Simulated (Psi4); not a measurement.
# SeF2 (SMILES F[Se]F) at B2PLYP/def2-TZVP (density fitting for correlation, ints tolerance 1e-12, sweep point 6)

What is the vertical singlet–triplet gap of SeF2 at B2PLYP/def2-TZVP (density fitting for correlation, ints tolerance 1e-12, sweep point 6)? The job is set up through a Python script.

The calculation is run with Psi4 1.11.

4 further runs of the same task are left out: 4 set aside as unsound or not needed.

### 1 Starting point

The species is SeF2 (3 atoms), meant as a singlet with charge 0. As SMILES, `F[Se]F`. Geometry: a GFN2-xTB relaxation, a rough one for these elements and not checked as a minimum.

Bond lengths: Se1–F2 1.794 Å, Se1–F3 1.792 Å. Angles: F2–Se1–F3 94.7°.

### 2 A single-point energy at B2PLYP/def2-TZVP (density fitting for correlation, ints tolerance 1e-12, sweep point 6)

f2se.py

```python
import psi4

psi4.set_memory(1600000000)
psi4.set_num_threads(1)
psi4.set_output_file('f2se.out', False)

molecule = psi4.geometry("""
0 1
Se     0.00861715    -0.01490994    -1.52973330
F      2.48814570    -0.03533788     0.78172301
F     -2.49676285     0.05024782     0.74802919
units au
symmetry c1
""")

psi4.set_options({
    'basis': 'def2-TZVP',
    'puream': True,
    'scf_type': 'direct',
    'dft_radial_points': 99,
    'dft_spherical_points': 590,
    'num_frozen_docc': 11,
    'ints_tolerance': 1e-12,
    'maxiter': 60,
})

result = psi4.energy('b2plyp', molecule=molecule)
print(f'total energy {result:.8f} hartree = {result * 27.211386:.5f} eV')
for k, v in sorted(psi4.core.scalar_variables().items()):
    print(f'{k:45s} {v:18.10f}')
```

Launch:

```sh
$ python f2se.py
```

f2se.out:

```text
[...]
  Running in c1 symmetry.
[...]
  Nuclear repulsion =  196.869731916517082
[...]
  Multiplicity = 1
[...]
  Nalpha       = 26
  Nbeta        = 26
[...]
    Number of basis functions: 110
[...]
   @DF-RKS iter   1: -2600.09876069040047   -2.72152e+00   1.65890e-02 DIIS/ADIIS
[...]
   @RKS iter  10: -2600.55726458944855   -3.51401e-08   3.60516e-07 DIIS
[...]
    Orbital Energies [Eh]
    ---------------------
    Doubly Occupied:
       1A   -456.928800     2A    -59.264879     3A    -53.130492
       4A    -53.129457     5A    -53.124784     6A    -25.378851
       7A    -25.378483     8A     -8.390592     9A     -6.250605
      10A     -6.247025    11A     -6.230795    12A     -2.456779
      13A     -2.455482    14A     -2.439819    15A     -2.436545
      16A     -2.432723    17A     -1.370261    18A     -1.346335
      19A     -0.818261    20A     -0.595072    21A     -0.570832
      22A     -0.561860    23A     -0.532790    24A     -0.514900
      25A     -0.498040    26A     -0.320121
[...]
  @RKS Final Energy: -2600.55726458944855
   => Energetics <=
    Nuclear Repulsion Energy =            196.8697319165170825
    One-Electron Energy =               -4012.8805534591224387
    Two-Electron Energy =                1266.8824323766143607
    DFT Exchange-Correlation Energy =     -51.4288754234577823
    Empirical Dispersion Energy =           0.0000000000000000
    VV10 Nonlocal Energy =                  0.0000000000000000
    Total Energy =                      -2600.5572645894485504
[...]
 Multipole Moments:
 ------------------------------------------------------------------------------------
     Multipole            Electronic (a.u.)      Nuclear  (a.u.)        Total (a.u.)
 ------------------------------------------------------------------------------------
 L = 1.  Multiply by 2.5417464519 to convert [e a0] to [Debye]
 Dipole X            :         -0.0203246            0.0165478           -0.0037768
 Dipole Y            :         -3.8902443            2.8531050           -1.0371393
 Dipole Z            :          0.0000000            0.0000000            0.0000000
 Magnitude           :                                                    1.0371461
[...]
```

The script printed:

```text
total energy -2600.80875728 hartree = -70771.61101 eV
B2PLYP DOUBLE-HYBRID CORRECTION ENERGY             -0.2514926921
B2PLYP TOTAL ENERGY                             -2600.8087572815
CURRENT ENERGY                                  -2600.8087572815
CURRENT REFERENCE ENERGY                        -2600.5572645894
DD SOLVATION ENERGY                                 0.0000000000
DFT FUNCTIONAL TOTAL ENERGY                     -2600.5572645894
DFT TOTAL ENERGY                                -2600.8087572815
DFT VV10 ENERGY                                     0.0000000000
DFT XC ENERGY                                     -51.4288754235
DOUBLE-HYBRID CORRECTION ENERGY                    -0.2514926921
GRID ELECTRONS ALPHA                               25.9999981247
GRID ELECTRONS BETA                                25.9999981247
GRID ELECTRONS TOTAL                               51.9999962493
NUCLEAR REPULSION ENERGY                          196.8697319165
ONE-ELECTRON ENERGY                             -4012.8805534591
PCM POLARIZATION ENERGY                             0.0000000000
PE ENERGY                                           0.0000000000
SCF ITERATION ENERGY                            -2600.5572645894
SCF ITERATIONS                                     10.0000000000
SCF TOTAL ENERGY                                -2600.5572645894
TWO-ELECTRON ENERGY                              1266.8824323766
XC GRID RADIAL POINTS                              99.0000000000
XC GRID SPHERICAL POINTS                          590.0000000000
XC GRID TOTAL POINTS                           168058.0000000000
```

Run time: 10 s. Hardware: 1 thread of Intel Xeon Platinum 8488C (Sapphire Rapids), shared host; peak memory 0.67 GiB.

### 3 The triplet, same level

job.py

```python
import psi4

psi4.set_memory('1600 MB')
psi4.set_num_threads(1)
psi4.set_output_file('f2se.out', False)

geom = psi4.geometry("""
0 3
Se     0.00861715    -0.01490994    -1.52973330
F      2.48814570    -0.03533788     0.78172301
F     -2.49676285     0.05024782     0.74802919
units au
symmetry c1
""")

psi4.set_options({
    'reference': 'uks',
    'puream': True,
    'scf_type': 'direct',
    'dft_radial_points': 99,
    'dft_spherical_points': 590,
    'num_frozen_docc': 11,
    'ints_tolerance': 1e-12,
    'maxiter': 100,
})

result, w = psi4.energy('b2plyp/def2-TZVP', return_wfn=True)
print('E =', round(result, 9))
```

Launch:

```sh
$ python job.py
```

f2se.out:

```text
[...]
  Running in c1 symmetry.
[...]
  Nuclear repulsion =  196.869731916517082
[...]
  Multiplicity = 3
[...]
  Nalpha       = 27
  Nbeta        = 25
[...]
    Number of basis functions: 110
[...]
   @DF-UKS iter   1: -2600.02608313036808   -2.64884e+00   1.65542e-02 ADIIS/DIIS
[...]
   @UKS iter  12: -2600.48801002233449   -3.87308e-08   4.98339e-07 DIIS
[...]
   @S^2 Observed:                2.012720567E+00
[...]
    Orbital Energies [Eh]
    ---------------------
    Alpha Occupied:
       1A   -456.943626     2A    -59.277978     3A    -53.143763
       4A    -53.142317     5A    -53.141599     6A    -25.369734
       7A    -25.368531     8A     -8.407587     9A     -6.263517
      10A     -6.259689    11A     -6.259045    12A     -2.462655
      13A     -2.462311    14A     -2.462238    15A     -2.458288
      16A     -2.457739    17A     -1.376047    18A     -1.350975
      19A     -0.861404    20A     -0.620271    21A     -0.575331
      22A     -0.573754    23A     -0.536806    24A     -0.527485
      25A     -0.507578    26A     -0.380547    27A     -0.251145
    Alpha Virtual:
[...]
  @UKS Final Energy: -2600.48801002233449
   => Energetics <=
    Nuclear Repulsion Energy =            196.8697319165170825
    One-Electron Energy =               -4012.5695047247190814
    Two-Electron Energy =                1266.6498784656091630
    DFT Exchange-Correlation Energy =     -51.4381156797418058
    Empirical Dispersion Energy =           0.0000000000000000
    VV10 Nonlocal Energy =                  0.0000000000000000
    Total Energy =                      -2600.4880100223344925
[...]
 Multipole Moments:
 ------------------------------------------------------------------------------------
     Multipole            Electronic (a.u.)      Nuclear  (a.u.)        Total (a.u.)
 ------------------------------------------------------------------------------------
 L = 1.  Multiply by 2.5417464519 to convert [e a0] to [Debye]
 Dipole X            :         -0.0187623            0.0165478           -0.0022145
 Dipole Y            :         -3.8174006            2.8531050           -0.9642956
 Dipole Z            :         -0.0000000            0.0000000           -0.0000000
 Magnitude           :                                                    0.9642981
[...]
```

Standard output:

```text
E = -2600.737200967
```

Run time: 15 s. Hardware: 1 thread of Intel Xeon Platinum 8488C (Sapphire Rapids), shared host; peak memory 0.67 GiB.

### 4 Summary of results

At B2PLYP/def2-TZVP (density fitting for correlation, ints tolerance 1e-12, sweep point 6), 11 core orbitals frozen:

| quantity | value |
| --- | --- |
| singlet: total energy | -2600.80876 Eh |
| singlet: HOMO energy (SCF part's orbitals) | -8.71 eV |
| singlet: LUMO energy (SCF part's orbitals) | -1.56 eV |
| singlet: HOMO–LUMO gap (SCF part's orbitals) | 7.15 eV |
| triplet: total energy | -2600.73720 Eh |
| triplet: HOMO energy (SCF part's orbitals) (highest over α and β) | -6.83 eV |
| triplet: LUMO energy (SCF part's orbitals) (lowest over α and β) | -3.46 eV |
| triplet: ⟨S²⟩ | 2.013 |
| vertical energy of the triplet above the singlet | 1.947 eV |

In words: At this shape the triplet lies 1.95 eV (45 kcal/mol) above the singlet.
